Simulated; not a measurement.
# Cd: candidate structures, part 3 of 4

Aim: relax 2 candidate structures of Cd by the same steps and rank them by energy.

DFT PBE, scalar-relativistic, plane waves, PAW.

## Step 7: A loose first relaxation (candidate B)

File input.yaml:

```yaml
crystal:
  lattice:
    - [-2.7291817545, 2.7291817545, 1.4888190263]
    - [2.7291817545, -2.7291817545, 1.4888190263]
    - [2.7291817545, 2.7291817545, -1.4888190263]
  atoms:
    - { symbol: Cd, position: [0.0, 0.0, 0.0] }
    - { symbol: Cd, position: [0.75, 0.25, 0.5] }
basis:
  ecutwfc: 420
kpoints:
  mp_grid: { grid: [6, 6, 6] }
hamiltonian:
  xc: pbe
scf:
  occupations: { method: gaussian, width: 0.1 }
  lower_state_search: "off"
output:
  forces: true
  stress: true
  eigenvalues: true
relax:
  adjacent_minimum: "off"
  f_tol: 0.04
  max_steps: 70
  cell: { stress_tol: 0.4 }
```

The program printed:

```text
Warning: RAYON_NUM_THREADS=1 ignored (pool sized by the plan → 1); use --threads N
Engine: dft, x86_64-unknown-linux-gnu
Pseudopotentials: kind: paw
Pseudopotential: Cd, paw, valence charge 20, recommended cutoff 420 eV (normal), Cd.paw
Functional definition: PBE
  parameter kappa = 0.804
  parameter beta = 0.06672455060314922
  exchange = pbe_x(kappa = kappa, mu = beta*pi^2/3)
  correlation = pbe_c(beta = beta)
Crystal: 2 atoms, lattice volume = 44.357 Å³
Basis set: ecut = 420 eV, 845 PW (Γ), exchange–correlation on 60×60×60 points (8 copies of the dense FFT grid, shifted against one another)
Bands: 24, of which v1, the nominal top of the filled ones, is band 20 counted from 1 (19 counted from 0)
Symmetry: 16 space group operations
Space group: I41/amd (ITA 141), of the structure as read, at distance tolerance 3.5e-5 Å
k-points: 30 of 216
Non-local potential: Cd, projectors of the file, l = 0: 3, l = 1: 2, l = 2: 2, l = 3: 1
PAW form: soft (Blöchl's): semilocal exchange-correlation on the pseudo side does not see the compensation charge
PAW one-centre angular grid: Cd, 590 points (default); XC on 64 Gauss nodes
Initial density: superposition of atomic densities (neutral atoms: chi_scale 0, normalization atom), corrected by the library's trained network
Initial wavefunctions: pseudopotential atomic-orbital guess
Functional: x = pbe(κ = 0.804, μ = 0.2195149727645171), c = pbe(β = 0.06672455060314922)
SCF iter   1: F=—  HF=-16508.579370 eV  |F-HF|=—  |Δ(HF+E_count)|=         —  Δρ=1.42e-3  dr2=1.06e-3  ethr=1.77e-3  ⟨swp⟩=5.8  Hψ=2836  notcnv=0
preconditioner: auto → Kerker (q_TF=auto, 2.682 Å⁻¹)  [metal: Δε(μ)=0.088 eV  Ē_g=13.079 eV  σ=0.100 eV  W_gap=0.45  n_scr=16 (ndim 8)  ℏωp=27.3 eV  f_vac=0.000  D(μ)=0.43/eV (n_scr^D=0)]
SCF iter   2: F=—  HF=-16508.579745 eV  |F-HF|=—  |Δ(HF+E_count)|=   3.75e-4  Δρ=9.58e-4  dr2=5.08e-4  ethr=2.65e-6  ⟨swp⟩=2.2  Hψ=1260  notcnv=0
SCF iter   3: F=—  HF=-16508.579633 eV  |F-HF|=—  |Δ(HF+E_count)|=   1.12e-4  Δρ=1.63e-4  dr2=1.07e-5  ethr=1.27e-6  ⟨swp⟩=2.4  Hψ=1062  notcnv=0
SCF iter   4: F=—  HF=-16508.579647 eV  |F-HF|=—  |Δ(HF+E_count)|=   1.31e-5  Δρ=5.17e-5  dr2=8.25e-7  ethr=2.66e-8  ⟨swp⟩=2.4  Hψ=1052  notcnv=0
iter 5 did not close the SCF: its close was put off for the readings that it lacked (scf_convergence_deferred on its scf_iter line)
SCF iter   5: F=-16508.579647 eV  HF=-16508.579647 eV  |F-HF|=2.03e-9  |Δ(HF+E_count)|=   4.76e-7  Δρ=1.37e-5  dr2=5.48e-8  ethr=2.06e-9  ⟨swp⟩=2.0  Hψ=1074  notcnv=0
SCF iter   6: F=-16508.579647 eV  HF=-16508.579647 eV  |F-HF|=7.57e-10  |Δ(HF+E_count)|=   1.80e-8  Δρ=2.89e-6  dr2=2.90e-9  ethr=1.37e-10  ⟨swp⟩=2.5  Hψ=2462  notcnv=0
SCF 1 converged in 6 iterations: F = -16508.579647 eV  dr2 = 2.90e-9
relax step   1: F+E_penalty+E_count = -16508.57964712 eV  Δ(F+E_penalty+E_count) = +0.000e0 eV  max|allowed force component| = 1.735e-18 eV/Å  Δτ_max = 0.0000 Å  P = +7.716 GPa  Ω = 44.357 Å³  (6 SCF iters, dr2 threshold 1.00e-7 eV, accepted)
Crystal: 2 atoms, lattice volume = 49.161 Å³
Basis set: ecut = 420 eV, 941 PW (Γ), exchange–correlation on 60×60×60 points (8 copies of the dense FFT grid, shifted against one another)
Initial density: handed on by an earlier stage of this run
Initial wavefunctions: those handed on with the density
iter 1 solved again at ethr=2.47e-5 eV; its pass at ethr=3.10e-3 eV (dr2=9.89e-3 eV) is discarded
SCF iter   1: F=—  HF=-16508.755371 eV  |F-HF|=—  |Δ(HF+E_count)|=         —  Δρ=4.28e-3  dr2=1.06e-2  ethr=2.47e-5  ⟨swp⟩=1.5  Hψ=4008  notcnv=0
preconditioner: auto → none  [insulator: Δε(μ)=0.247 eV  Ē_g=12.585 eV  σ=0.100 eV  W_gap=0.53  n_scr=16 (ndim 8)  ℏωp=25.9 eV  f_vac=0.000  D(μ)=0.61/eV (n_scr^D=0)  ε∞_Penn≈5.2]
SCF iter   2: F=—  HF=-16508.752071 eV  |F-HF|=—  |Δ(HF+E_count)|=   3.30e-3  Δρ=1.77e-3  dr2=7.48e-4  ethr=2.47e-5  ⟨swp⟩=2.0  Hψ=1101  notcnv=0
SCF iter   3: F=—  HF=-16508.751795 eV  |F-HF|=—  |Δ(HF+E_count)|=   2.76e-4  Δρ=5.05e-4  dr2=1.07e-4  ethr=1.87e-6  ⟨swp⟩=2.4  Hψ=1351  notcnv=0
SCF iter   4: F=—  HF=-16508.751779 eV  |F-HF|=—  |Δ(HF+E_count)|=   1.52e-5  Δρ=9.54e-5  dr2=2.93e-6  ethr=2.68e-7  ⟨swp⟩=2.6  Hψ=1132  notcnv=0
SCF iter   5: F=-16508.751780 eV  HF=-16508.751780 eV  |F-HF|=6.69e-9  |Δ(HF+E_count)|=   4.26e-7  Δρ=9.37e-6  dr2=2.18e-8  ethr=5.00e-10  ⟨swp⟩=6.2  Hψ=3077  notcnv=0
SCF 2 converged in 5 iterations: F = -16508.751780 eV  dr2 = 2.18e-8
relax step   2: F+E_penalty+E_count = -16508.75177978 eV  Δ(F+E_penalty+E_count) = -1.721e-1 eV  max|allowed force component| = 2.602e-18 eV/Å  Δτ_max = 0.0000 Å  P = +1.684 GPa  Ω = 49.161 Å³  energy of the carried Pulay correction = -1.775e-3 eV  (5 SCF iters, dr2 threshold 2.00e-7 eV, accepted)
Crystal: 2 atoms, lattice volume = 50.672 Å³
Basis set: ecut = 420 eV, 957 PW (Γ), exchange–correlation on 60×60×60 points (8 copies of the dense FFT grid, shifted against one another)
iter 1 solved again at ethr=1.31e-6 eV; its pass at ethr=3.10e-3 eV (dr2=5.24e-4 eV) is discarded
SCF iter   1: F=—  HF=-16508.768528 eV  |F-HF|=—  |Δ(HF+E_count)|=         —  Δρ=1.07e-3  dr2=7.02e-4  ethr=1.31e-6  ⟨swp⟩=2.2  Hψ=4073  notcnv=0
preconditioner: auto → Kerker (q_TF=auto, 2.623 Å⁻¹)  [metal: Δε(μ)=0.054 eV  Ē_g=12.409 eV  σ=0.100 eV  W_gap=0.28  n_scr=16 (ndim 8)  ℏωp=25.6 eV  f_vac=0.000  D(μ)=0.59/eV (n_scr^D=0)]
SCF iter   2: F=—  HF=-16508.768365 eV  |F-HF|=—  |Δ(HF+E_count)|=   1.63e-4  Δρ=4.96e-4  dr2=1.90e-4  ethr=1.31e-6  ⟨swp⟩=2.2  Hψ=1017  notcnv=0
SCF iter   3: F=—  HF=-16508.768331 eV  |F-HF|=—  |Δ(HF+E_count)|=   3.37e-5  Δρ=1.91e-4  dr2=2.98e-5  ethr=4.75e-7  ⟨swp⟩=2.2  Hψ=1068  notcnv=0
SCF iter   4: F=—  HF=-16508.768327 eV  |F-HF|=—  |Δ(HF+E_count)|=   4.53e-6  Δρ=6.42e-5  dr2=2.16e-6  ethr=7.44e-8  ⟨swp⟩=2.1  Hψ=1056  notcnv=0
SCF iter   5: F=-16508.768327 eV  HF=-16508.768327 eV  |F-HF|=4.42e-8  |Δ(HF+E_count)|=   9.36e-8  Δρ=1.77e-5  dr2=1.42e-7  ethr=5.00e-10  ⟨swp⟩=3.0  Hψ=2982  notcnv=0
SCF 3 converged in 5 iterations: F = -16508.768327 eV  dr2 = 1.42e-7
relax step   3: F+E_penalty+E_count = -16508.76832682 eV  Δ(F+E_penalty+E_count) = -1.655e-2 eV  max|allowed force component| = 5.204e-18 eV/Å  Δτ_max = 0.0000 Å  P = +0.434 GPa  Ω = 50.672 Å³  energy of the carried Pulay correction = -2.276e-3 eV  (5 SCF iters, dr2 threshold 2.00e-7 eV, accepted)
Crystal: 2 atoms, lattice volume = 51.191 Å³
Basis set: ecut = 420 eV, 1005 PW (Γ), exchange–correlation on 60×60×60 points (8 copies of the dense FFT grid, shifted against one another)
iter 1 solved again at ethr=1.86e-7 eV; its pass at ethr=3.10e-3 eV (dr2=7.46e-5 eV) is discarded
SCF iter   1: F=—  HF=-16508.769241 eV  |F-HF|=—  |Δ(HF+E_count)|=         —  Δρ=3.44e-4  dr2=7.29e-5  ethr=1.86e-7  ⟨swp⟩=2.7  Hψ=3849  notcnv=0
preconditioner: auto → Kerker (q_TF=auto, 2.618 Å⁻¹)  [metal: Δε(μ)=0.062 eV  Ē_g=12.350 eV  σ=0.100 eV  W_gap=0.32  n_scr=16 (ndim 8)  ℏωp=25.4 eV  f_vac=0.000  D(μ)=0.59/eV (n_scr^D=0)]
SCF iter   2: F=—  HF=-16508.769252 eV  |F-HF|=—  |Δ(HF+E_count)|=   1.12e-5  Δρ=1.50e-4  dr2=1.83e-5  ethr=1.82e-7  ⟨swp⟩=2.6  Hψ=1072  notcnv=0
SCF iter   3: F=—  HF=-16508.769247 eV  |F-HF|=—  |Δ(HF+E_count)|=   5.54e-6  Δρ=5.86e-5  dr2=2.78e-6  ethr=4.57e-8  ⟨swp⟩=2.3  Hψ=1044  notcnv=0
SCF iter   4: F=—  HF=-16508.769246 eV  |F-HF|=—  |Δ(HF+E_count)|=   3.82e-7  Δρ=1.98e-5  dr2=2.06e-7  ethr=6.96e-9  ⟨swp⟩=2.2  Hψ=1038  notcnv=0
SCF iter   5: F=-16508.769246 eV  HF=-16508.769246 eV  |F-HF|=4.85e-9  |Δ(HF+E_count)|=   2.72e-8  Δρ=5.32e-6  dr2=1.35e-8  ethr=5.00e-10  ⟨swp⟩=4.0  Hψ=2130  notcnv=0
SCF 4 converged in 5 iterations: F = -16508.769246 eV  dr2 = 1.35e-8
relax step   4: F+E_penalty+E_count = -16508.76924643 eV  Δ(F+E_penalty+E_count) = -9.196e-4 eV  max|allowed force component| = 2.602e-18 eV/Å  Δτ_max = 0.0000 Å  P = +0.061 GPa  Ω = 51.191 Å³  energy of the carried Pulay correction = -2.442e-3 eV  (5 SCF iters, dr2 threshold 2.00e-7 eV, accepted)
Initial wavefunctions: pseudopotential atomic-orbital guess (no wavefunctions were taken with the density)
iter 1 solved again at ethr=1.58e-8 eV; its pass at ethr=3.10e-3 eV (dr2=6.30e-6 eV) is discarded
SCF iter   1: F=—  HF=-16508.771192 eV  |F-HF|=—  |Δ(HF+E_count)|=         —  Δρ=2.59e-4  dr2=5.16e-6  ethr=1.58e-8  ⟨swp⟩=3.0  Hψ=4625  notcnv=0
preconditioner: auto → Kerker (q_TF=auto, 2.618 Å⁻¹)  [metal: Δε(μ)=0.062 eV  Ē_g=12.344 eV  σ=0.100 eV  W_gap=0.32  n_scr=16 (ndim 8)  ℏωp=25.4 eV  f_vac=0.000  D(μ)=0.59/eV (n_scr^D=0)]
SCF iter   2: F=—  HF=-16508.771232 eV  |F-HF|=—  |Δ(HF+E_count)|=   3.96e-5  Δρ=1.32e-4  dr2=1.41e-6  ethr=1.29e-8  ⟨swp⟩=2.5  Hψ=1358  notcnv=0
SCF iter   3: F=—  HF=-16508.771232 eV  |F-HF|=—  |Δ(HF+E_count)|=   8.93e-7  Δρ=2.31e-5  dr2=4.95e-8  ethr=3.52e-9  ⟨swp⟩=3.0  Hψ=1276  notcnv=0
SCF iter   4: F=—  HF=-16508.771233 eV  |F-HF|=—  |Δ(HF+E_count)|=   4.56e-8  Δρ=2.14e-6  dr2=2.05e-9  ethr=1.24e-10  ⟨swp⟩=2.0  Hψ=1065  notcnv=0
SCF iter   5: F=-16508.771233 eV  HF=-16508.771233 eV  |F-HF|=5.82e-11  |Δ(HF+E_count)|=   1.20e-9  Δρ=5.86e-7  dr2=2.68e-10  ethr=3.20e-12  ⟨swp⟩=3.8  Hψ=2093  notcnv=0
SCF 5 converged in 5 iterations: F = -16508.771233 eV  dr2 = 2.68e-10
relax step   5: F+E_penalty+E_count = -16508.77123253 eV  Δ(F+E_penalty+E_count) = -1.986e-3 eV  max|allowed force component| = 8.674e-19 eV/Å  Δτ_max = 0.0000 Å  P = +0.071 GPa  Ω = 51.191 Å³  stress off target by 8.45e-2 GPa  SCF on the basis re-selected at this cell (its energy is not comparable with the rows above)  (5 SCF iters)
basis re-selected at this cell: Δ(F+E_penalty+E_count) = -1.986e-3 eV, ΔP = +0.010 GPa vs the last step (what re-selecting the basis moved, of the pressure what is left beyond the Pulay correction that the steps carried, after the strain that the cell walked since its last selection, with what the two solves' SCF thresholds leave and, on support functions, any second-order correction that the steps lacked; it is no measure of the basis error at this ecutwfc). This SCF's stress stands 8.45e-2 GPa from its target on what of the cell is left free (relax.cell.stress_tol is 4.00e-1 GPa) and its largest allowed force component is 8.67e-19 eV/Å (relax.f_tol is 4.00e-2 eV/Å): within both
SCF converged after 5 iterations
Free energy (F): -16508.771233 eV
Harris-Foulkes:  -16508.771233 eV  (|F-HF|=5.82e-11)
Internal energy: -16508.768271 eV  (E = F + TS)
E sigma→0 (E₀):  -16508.769752 eV
Entropy (-TS):   -0.002962 eV (-1.481 meV/atom)
Fermi energy:    11.634138 eV
--- Per-component energies (eV) ---
  E_band       = -896.992805
  E_kinetic    = 1009.456556
  E_local      = -6515.636101  (includes V_loc(G=0)·N_el)
  E_nonlocal   = 63.844693
  E_hartree    = 3033.101652
  E_xc         = -353.556610
  E_vxc        = -443.329799  (∫ρ·V_xc dr)
  E_paw        = -8164.468762  (= ΣΔE_a)
  E_vpaw       = -1077.530588  (= ΣTr[D̂ρ^β])
  E_aug_tail   = 0.000028  (compensation charges beyond the density's cutoff)
  E_ewald      = -5581.509727
  E_smearing   = -0.002962  (= −TS)
  E_closure    = 0.000000  (closes the sum)
  Σ components = -16508.771233   (vs F -16508.771233, Δ=0.00e0)
--- Forces (eV/Å), atoms counted from 1 ---
  atom   1  Cd    -0.00000000     0.00000000     0.00000000
  atom   2  Cd    -0.00000000     0.00000000     0.00000000
  max |Σ_I F_I| component: 5.20e-18 eV/Å
--- Stress (GPa, compression-positive) ---
        0.084488       0.000000       0.000000
        0.000000       0.084488       0.000000
       -0.000000       0.000000       0.044365
  P = ⅓ Tr σ = 0.0711 GPa (0.711 kbar)
--- Band table (eV; the first three rows and the last of 30) ---
  k-point 0: bands = ["-91.1310", "-91.1276", "-52.1943", "-52.1943", "-52.1680", "-52.1680", "-52.1612", "-52.1607", "2.2721", "2.3859", "2.3912", "2.3966", "3.2700", "3.2700", "3.2838", "3.2838", "3.4430", "3.7119", "3.9490", "12.9145", "12.9145", "13.7303", "17.4169", "21.7321"]
  k-point 1: bands = ["-91.1307", "-91.1278", "-52.1927", "-52.1926", "-52.1704", "-52.1698", "-52.1605", "-52.1605", "2.3344", "2.3739", "2.3773", "2.4730", "3.2368", "3.2846", "3.2883", "3.3003", "3.3933", "3.6221", "4.2277", "10.7325", "13.3101", "15.2300", "18.6921", "20.3138"]
  k-point 2: bands = ["-91.1301", "-91.1284", "-52.1884", "-52.1878", "-52.1758", "-52.1747", "-52.1602", "-52.1599", "2.3499", "2.3509", "2.5158", "2.6779", "3.0780", "3.1968", "3.3135", "3.3310", "3.3418", "3.4746", "5.0758", "8.3915", "14.4182", "16.1820", "18.1115", "18.6696"]
  k-point 29: bands = ["-91.1293", "-91.1293", "-52.1968", "-52.1968", "-52.1658", "-52.1658", "-52.1610", "-52.1610", "2.3654", "2.3654", "2.6725", "2.6725", "3.0776", "3.0776", "3.2882", "3.2882", "3.3040", "3.3040", "8.9765", "8.9765", "9.4813", "9.4813", "22.5430", "22.5430"]
--- Relaxed structure (4 steps of the walk, 4 accepted, 1 SCFs on fresh bases) ---
  F+E_penalty+E_count = -16508.77123253 eV   max|allowed force component| = 8.674e-19 eV/Å   (the final SCF, on the basis selected at the relaxed cell)
  cell:  # Å, volume = 51.1907 Å³
    - [-2.9263508591099856, 2.9263508591099856, 1.494438107024234]
    - [2.9263508591099856, -2.9263508591099856, 1.494438107024234]
    - [2.9263508591099856, 2.9263508591099856, -1.494438107024234]
  atoms:
    - { symbol: Cd, position: [-1.8055493411247005e-35, -6.116939492399935e-69, -1.8055493411247005e-35] }
    - { symbol: Cd, position: [0.75, 0.25000000000000006, 0.5] }
```

Run time: 4.4 s. Hardware: 1 thread of an x86-64 CPU, shared host; peak memory 0.35 GiB.

The steps of the relaxation:

```csv
step,energy from step 1 (eV/cell),largest force component (eV/Å),pressure (GPa),volume (Å³)
1,0.0000,0.0000,7.72,44.36
2,-0.1721,0.0000,1.68,49.16
3,-0.1887,0.0000,0.43,50.67
4,-0.1896,0.0000,0.06,51.19
5,-0.1916,0.0000,0.07,51.19
```

Step 1 is the start. Step 5 repeats the geometry before it on a plane-wave basis chosen anew for that cell, so its energy need not be comparable with the rows above.

Lengths and angles in the start's conventional setting:

|  | before | after | change |
| --- | --- | --- | --- |
| a (Å) | 5.458 | 5.853 | +7.2 % |
| b (Å) | 5.458 | 5.853 | +7.2 % |
| c (Å) | 2.978 | 2.989 | +0.4 % |
| volume (Å³/atom) | 22.18 | 25.60 | +15.4 % |
| shortest distance (Å) | 2.829 | 2.989 | +5.7 % |
| space group (0.01 Å) | I4_1/amd | I4_1/amd | same |

The run keeps the 16 symmetry operations of the start, so it could not have lowered the symmetry.

(Continued in part 4 of 4.)
